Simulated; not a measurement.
This was printed by a script on the program, Python API, for a ladder of methods at one geometry of BGeH₆P, SMILES [BH2][GeH2][PH2]. What did the script look like? Level of theory (for the species named): PBE, def2-SVP basis, multiplicity 1. The script varies functional: pbe, pbe0, lc_wpbe, r2scan0, hse06, lda.

| atom | x (Å) | y (Å) | z (Å) |
| --- | --- | --- | --- |
| B | -0.9960 | 0.6928 | -1.2380 |
| Ge | 0.5875 | 0.1918 | -0.2018 |
| P | 0.0587 | -1.6200 | 1.0776 |
| H | -1.4693 | -0.0145 | -2.0041 |
| H | -1.5042 | 1.8080 | -1.1244 |
| H | 1.0341 | 1.3846 | 0.7074 |
| H | 1.7646 | -0.1640 | -1.1754 |
| H | 1.3369 | -1.4857 | 1.8844 |
| H | -0.7238 | -0.8393 | 2.0574 |

```console
$ python methods_bgeh6p.py
functional    E (Ha)        dipole (D)   HOMO (eV)  LUMO (eV)
pbe          -2445.834343     0.400      -6.417     -3.436
pbe0         -2445.936399     0.506      -7.513     -2.496
lc_wpbe      -2445.971176     0.676     -10.080     -0.173
r2scan0      -2446.293708     0.552      -7.677     -2.326
hse06        -2445.927319     0.498      -7.120     -2.879
lda          -2441.594482     0.461      -6.472     -3.680
```

One script that gives this output:

The script, `methods_bgeh6p.py`:
```python
# -*- coding: utf-8 -*-
"""BGeH6P at several levels of theory."""

from pathlib import Path

import dft as az
import numpy as np

geometry_ang = [
    ("B", (-0.996, 0.6928, -1.238)),
    ("Ge", (0.5875, 0.1918, -0.2018)),
    ("P", (0.0587, -1.62, 1.0776)),
    ("H", (-1.4693, -0.0145, -2.0041)),
    ("H", (-1.5042, 1.808, -1.1244)),
    ("H", (1.0341, 1.3846, 0.7074)),
    ("H", (1.7646, -0.164, -1.1754)),
    ("H", (1.3369, -1.4857, 1.8844)),
    ("H", (-0.7238, -0.8393, 2.0574)),
]
mol = az.Crystal.molecule()
for symbol, xyz in geometry_ang:
    mol = mol.atom(symbol, xyz)

calc = mol.calculation().basis(gaussian="def2-SVP")

print("functional    E (Ha)        dipole (D)   HOMO (eV)  LUMO (eV)")
for name in ["pbe", "pbe0", "lc_wpbe", "r2scan0", "hse06", "lda"]:
    report = calc.functional(name).forces().orbitals().run(runs_dir="runs").report
    lines = Path(report["orbitals_path"]).read_text().splitlines()
    field_of = lambda key: [line.split("=")[1].strip() for line in lines if line.startswith(key)]
    orbitals = [(27.211386 * float(e), s, float(n)) for e, s, n in zip(field_of("Ene="), field_of("Spin="), field_of("Occup="))]
    homo = max(e for e, _, n in orbitals if n > 0.5)
    lumo = min(e for e, _, n in orbitals if n < 0.5)
    dipole = 4.803205 * np.linalg.norm(report["charge_distribution"]["dipole_moment_e_ang"])
    print(f"{name:10s} {report['free_energy_ev'] / 27.211386246:14.6f} {dipole:9.3f} {homo:11.3f} {lumo:10.3f}")
```

Total energies depend on the basis set; only differences at equal settings carry meaning. The geometry is a force-field or estimated start, not a minimum of this method, and the basis set is short of its limit. A lower total doesn't mark the better method: functionals have no common bound, and MP2 and coupled cluster aren't variational. Levels such as HOMO and LUMO are orbital energies: with these approximate functionals they aren't the ionisation energy and electron affinity, and their gap isn't the fundamental gap. hse06 follows the composition of plane-wave codes, whose totals differ by tens of mHa, up to about 0.1 Ha, from the form usual in Gaussian-basis programs (wpbeh). Wall time of the script: 18 s on 1 thread of Intel(R) Xeon(R) Processor @ 2.30GHz, on a shared host, peak memory 0.32 GiB.
